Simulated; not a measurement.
# Si3Ge (ordered alloy on diamond lattice): Wannier inputs, tried as typed

Aim: run 2 Wannier inputs for Si3Ge (ordered alloy on diamond lattice) as typed, and read from each log whether it ends well.

Computed with an electronic-structure code (plane waves, PAW; the settings change from run to run, as each input shows, unless a step's input says otherwise).

5 further runs of the same task are left out: 5 that didn't finish.

**1. The starting structure**

Symmetry: R3m, No. 160, trigonal system. The conventional cell has a = 3.885 Å, b = 3.885 Å, c = 19.023 Å, α = 90.00°, β = 90.00°, γ = 120.00°. Si (site symmetry 3m) has 3 Si at 2.37 Å and 1 Ge at 2.40 Å as nearest neighbours. Si (site symmetry 3m) is surrounded by 1 Si at 2.35 Å and 3 Ge at 2.39 Å. Si (site symmetry 3m) is surrounded by 4 Si at 2.35 to 2.37 Å. Ge (site symmetry 3m) is surrounded by 4 Si at 2.39 to 2.40 Å.

Coordinates:

```xyz
4
Lattice="1.9427 1.1216 6.3410 -1.9427 1.1216 6.3410 0.0000 -2.2432 6.3410" Properties=species:S:1:pos:R:3 pbc="T T T"
Si    1.9427    1.1216    6.3664
Si    0.0000    0.0000    9.4868
Si    0.0000    0.0000    7.1337
Ge    0.0000    0.0000   16.6441
```

Cell and atoms come from an earlier r2SCAN relaxation.

**2. Input 1**

Contents of input.yaml:

```yaml
crystal:
  lattice:
    - [1.9426527489, 1.1215910875, 6.3409676215]
    - [-1.9426527489, 1.1215910875, 6.3409676215]
    - [0.0, -2.243182175, 6.3409676214]
  atoms:
    - { symbol: Si, position: [1.0013363433, 0.0013363433, 0.0013363433] }
    - { symbol: Si, position: [0.4987055952, 0.4987055952, 0.4987055952] }
    - { symbol: Si, position: [0.3750071689, 0.3750071689, 0.3750071689] }
    - { symbol: Ge, position: [0.8749508926, 0.8749508926, 0.8749508926] }
kpoints:
  mp_grid: { grid: [6, 6, 6] }
  band_path:
    path:
      - [[0.0, 0.0, 0.0], [-0.5, -0.5, -0.5], [-0.5, -0.1875243835898, -0.8124756164102]]
      - [[-0.1875243835898, 0.1875243835898, -0.5], [-2.083190475777e-16, -1.023005581956e-16, -0.5], [0.0, 0.0, 0.0], [-2.30766181348e-16, 0.3437621917949, -0.3437621917949]]
      - [[-0.3437621917949, -1.330332034462e-16, -0.6562378082051], [-0.5, -4.809391568533e-17, -0.5], [0.0, 0.0, 0.0]]
    npoints: 10
hamiltonian:
  xc: pbe
scf:
  occupations: { method: fixed }
  n_extra_bands: 6
output:
  forces: false
  stress: false
  eigenvalues: true
  wannier:
    kmesh: [6, 6, 6]
    projections: []
    minimise: true
    write_hr: true
    conv_tol: 1.0e-08
    max_iter: 1000
    disentanglement: { window: [-19.13, 23.45], frozen_window: [-1.13, 8.95] }
```

Run with:

```sh
$ dft run input.yaml --threads 4 --pin off --max-ram 3686MiB --backend cpu --events-out ev --progress --plain --runs-dir out
```

Log:

```text
Error: invalid value for `output.wannier.projections`: must list at least one trial orbital
```

It took 0.07 s on 4 threads of Arm Neoverse N1, shared host; peak memory 0.075 GiB.

**Diagnosis.** Refused before any calculation. No trial orbital is listed. Cure: list the trial orbitals.

**3. Input 2**

input.yaml: that of step 2 with these lines changed.

```diff
@@ -22,3 +22,3 @@
   occupations: { method: fixed }
-  n_extra_bands: 6
+  n_extra_bands: 16
 output:
@@ -29,3 +29,7 @@
     kmesh: [6, 6, 6]
-    projections: []
+    projections:
+      - { species: Ge, l: s, shell: 4 }
+      - { species: Ge, l: p, shell: 4 }
+      - { species: Si, l: s, shell: 3 }
+      - { species: Si, l: p, shell: 3 }
     minimise: true
@@ -34,2 +38,2 @@
     max_iter: 1000
-    disentanglement: { window: [-19.13, 23.45], frozen_window: [-1.13, 8.95] }
+    disentanglement: { window: [6.37, 6.92] }
```

Run with:

```sh
$ dft run input.yaml --threads 4 --pin off --max-ram 3686MiB --backend cpu --events-out ev --progress --plain --runs-dir out
```

Log:

```text
Warning: RAYON_NUM_THREADS=4 ignored (pool sized by the plan → 4); use --threads N
basis.fft_grid_basis auto: the FFT boxes are laid along the combinations [[1, 0, -1], [0, 1, -1], [0, 0, 1]] of the cell's own vectors, 3.885, 3.885 and 6.726 Å long. The dense box has 27×27×45 points. Along the cell's own vectors, as sized, it would have 45×45×45, 2.78 times as many. Of the 6 symmetry operations that the crystal satisfies within crystal.symmetry.tolerance (time reversal apart; of a slab, those that keep its plane) the dense box along the cell's own vectors carries 6, and the one as laid loses 4 of those. basis.fft_grid_basis: typed keeps the cell's own vectors: state it where this run's energies or levels are differenced outside the engine with another run's, or held beside a run that keeps those vectors.
scf.n_extra_bands = 16 over 13 filled bands (N_el = 26.0): the run solves 29 bands
Engine: dft, aarch64-unknown-linux-gnu
Pseudopotentials: kind: paw
Pseudopotential: Si, paw, valence charge 4, recommended cutoff 420 eV (normal), Si.paw
Pseudopotential: Ge, paw, valence charge 14, recommended cutoff 420 eV (normal), Ge.paw
Functional definition: PBE
  parameter kappa = 0.804
  parameter beta = 0.06672455060314922
  exchange = pbe_x(kappa = kappa, mu = beta*pi^2/3)
  correlation = pbe_c(beta = beta)
Crystal: 4 atoms, lattice volume = 82.897 Å³
Basis set: ecut = 420 eV, 1665 PW (Γ), FFT grids on a1−a3, a2−a3, a3
Bands: 29, of which v1, the nominal top of the filled ones, is band 13 counted from 1 (12 counted from 0)
Symmetry: 6 space group operations
Space group: R3m (ITA 160), of the structure as read, at distance tolerance 4.4e-5 Å
k-points: 32 of 216 (time reversal used)
Non-local potential: Si, projectors of the file, l = 0: 2, l = 1: 2, l = 2: 2
Non-local potential: Ge, projectors of the file, l = 0: 2, l = 1: 2, l = 2: 3, l = 3: 1
PAW form: soft (Blöchl's): semilocal exchange-correlation on the pseudo side does not see the compensation charge
PAW one-centre angular grid: Si, 110 points (default); XC on 64 Gauss nodes
PAW one-centre angular grid: Ge, 590 points (default); XC on 64 Gauss nodes
Initial density: superposition of atomic densities (neutral atoms: chi_scale 0, normalization atom), corrected by the library's trained network
Initial wavefunctions: pseudopotential atomic-orbital guess
Functional: x = pbe(κ = 0.804, μ = 0.2195149727645171), c = pbe(β = 0.06672455060314922)
SCF iter   1: F=—  HF=-6202.315105 eV  |F-HF|=—  |Δ(HF+E_count)|=         —  Δρ=1.15e-3  dr2=1.38e-3  ethr=1.77e-3  ⟨swp⟩=4.0  Hψ=3730  notcnv=0  defer=439
preconditioner: auto → none  [insulator: Δε(μ)=0.585 eV  Ē_g=12.721 eV  n_scr=16 (ndim 8)  ℏωp=16.3 eV  f_vac=0.000  ε∞_Penn≈2.6]
SCF iter   2: F=—  HF=-6202.315023 eV  |F-HF|=—  |Δ(HF+E_count)|=   8.15e-5  Δρ=7.02e-4  dr2=6.32e-4  ethr=5.30e-6  ⟨swp⟩=2.0  Hψ=1664  notcnv=0  defer=448
SCF iter   3: F=—  HF=-6202.314922 eV  |F-HF|=—  |Δ(HF+E_count)|=   1.01e-4  Δρ=3.88e-4  dr2=1.01e-4  ethr=2.43e-6  ⟨swp⟩=2.2  Hψ=897  notcnv=0  defer=448
SCF iter   4: F=—  HF=-6202.314954 eV  |F-HF|=—  |Δ(HF+E_count)|=   3.25e-5  Δρ=1.39e-4  dr2=3.11e-5  ethr=3.90e-7  ⟨swp⟩=2.1  Hψ=1040  notcnv=0  defer=350
SCF iter   5: F=—  HF=-6202.314954 eV  |F-HF|=—  |Δ(HF+E_count)|=   7.23e-8  Δρ=4.59e-5  dr2=1.08e-6  ethr=1.20e-7  ⟨swp⟩=2.9  Hψ=1016  notcnv=0  defer=302
SCF iter   6: F=—  HF=-6202.314955 eV  |F-HF|=—  |Δ(HF+E_count)|=   2.03e-7  Δρ=1.41e-5  dr2=1.66e-7  ethr=4.15e-9  ⟨swp⟩=2.2  Hψ=983  notcnv=0  defer=302
SCF iter   7: F=-6202.314955 eV  HF=-6202.314955 eV  |F-HF|=1.21e-8  |Δ(HF+E_count)|=   3.82e-8  Δρ=4.44e-6  dr2=9.53e-9  ethr=3.85e-10  ⟨swp⟩=9.6  Hψ=5450  notcnv=0
SCF 1 converged in 7 iterations: F = -6202.314955 eV  dr2 = 9.53e-9
NSCF: frozen V_eff on 73 k-points
NSCF: frozen V_eff on 34 k-points
the Wannier pass solved 34 of the 216 points of its mesh, and has the states at the others by symmetry: states obtained by the crystal's operations at points that were solved too leave a residual of 2.39e-13 eV (read by the count's bands and the next), within 5.56e-6 eV
SCF converged after 7 iterations
Free energy (F): -6202.314955 eV
Harris-Foulkes:  -6202.314955 eV  (|F-HF|=1.21e-8)
Internal energy: -6202.314955 eV  (E = F + TS)
E sigma→0 (E₀):  -6202.314955 eV
Fermi energy:    6.869101 eV
--- Per-component energies (eV) ---
  E_band       = -146.954635
  E_kinetic    = 232.591367
  E_local      = -3041.453383  (includes V_loc(G=0)·N_el)
  E_nonlocal   = 496.934048
  E_hartree    = 1345.700692
  E_xc         = -241.147145
  E_vxc        = -204.893406  (∫ρ·V_xc dr)
  E_paw        = -3558.790071  (= ΣΔE_a)
  E_vpaw       = -321.533507  (= ΣTr[D̂ρ^β])
  E_aug_tail   = 0.000311  (compensation charges beyond the density's cutoff)
  E_ewald      = -1436.150775
  E_smearing   = -0.000000  (= −TS)
  E_closure    = -0.000000  (closes the sum)
  Σ components = -6202.314955   (vs F -6202.314955, Δ=0.00e0)
--- Band table (eV; the first three rows and the last of 32) ---
  k-point 0: bands = ["-17.3397", "-17.3342", "-17.3342", "-17.3087", "-17.3087", "-5.3351", "-3.0416", "-0.2467", "5.5627", "5.5627", "6.8360", "6.8691", "6.8691", "7.9947", "9.3210", "9.3506", "9.3506", "9.4381", "10.3032", "10.3032", "14.3163", "14.4643", "14.9027", "14.9027", "17.4994", "17.4994", "17.8262", "17.9915", "17.9915"]
  k-point 1: bands = ["-17.3388", "-17.3344", "-17.3325", "-17.3094", "-17.3081", "-5.0104", "-2.7727", "-0.0764", "3.7664", "4.7518", "5.1743", "6.0553", "6.1942", "8.8424", "9.1879", "9.8271", "10.4719", "10.8526", "11.3323", "11.3605", "13.6064", "14.7919", "14.8463", "15.3701", "15.6629", "15.9887", "17.7186", "17.8693", "18.9132"]
  k-point 2: bands = ["-17.3392", "-17.3329", "-17.3297", "-17.3105", "-17.3062", "-4.0703", "-2.1347", "-0.1605", "2.1929", "2.4432", "4.6510", "4.7767", "5.0858", "8.3319", "8.8472", "10.6907", "11.4528", "11.9139", "12.7427", "13.3031", "13.6793", "14.0940", "14.6450", "15.7722", "16.3401", "17.0694", "19.4602", "20.5932", "20.9567"]
  k-point 31: bands = ["-17.3396", "-17.3342", "-17.3342", "-17.3087", "-17.3087", "-4.7306", "-4.3349", "2.5840", "2.9256", "5.8901", "5.8901", "6.2065", "6.2065", "8.5106", "8.5756", "10.1510", "10.1510", "10.5806", "10.5806", "13.0722", "13.6227", "14.0449", "14.0449", "14.5731", "14.5731", "15.5207", "15.6051", "18.3712", "18.4657"]
Error: output.wannier: at mesh point 0 (counted from 0) output.wannier.disentanglement.window holds 3 states for 16 functions, beside 0 of inner shells that are left out. Raise the window's top, and output.wannier.disentanglement.top_band where it is typed. No Wannier file is written
```

Wall time 10 s (4 threads of Arm Neoverse N1, shared host); peak memory 0.45 GiB.

What is wrong: The run stopped with an error. The outer window holds fewer states than functions. Fix: widen it.

**4. Summary**

| input | settings | ended | fault | time |
| --- | --- | --- | --- | --- |
| 1 | PBE, 0 functions, 6×6×6, window -19.13 to 23.45 eV, frozen -1.13 to 8.95 eV | refused | no trial orbital is listed | 0.07 s |
| 2 | PBE, 16 functions, 6×6×6, window 6.37 to 6.92 eV | stopped by an error | the outer window holds fewer states than functions | 10 s |

1 refused, 1 stopped by an error. No run passed without a fault or warning, so no result is quoted.
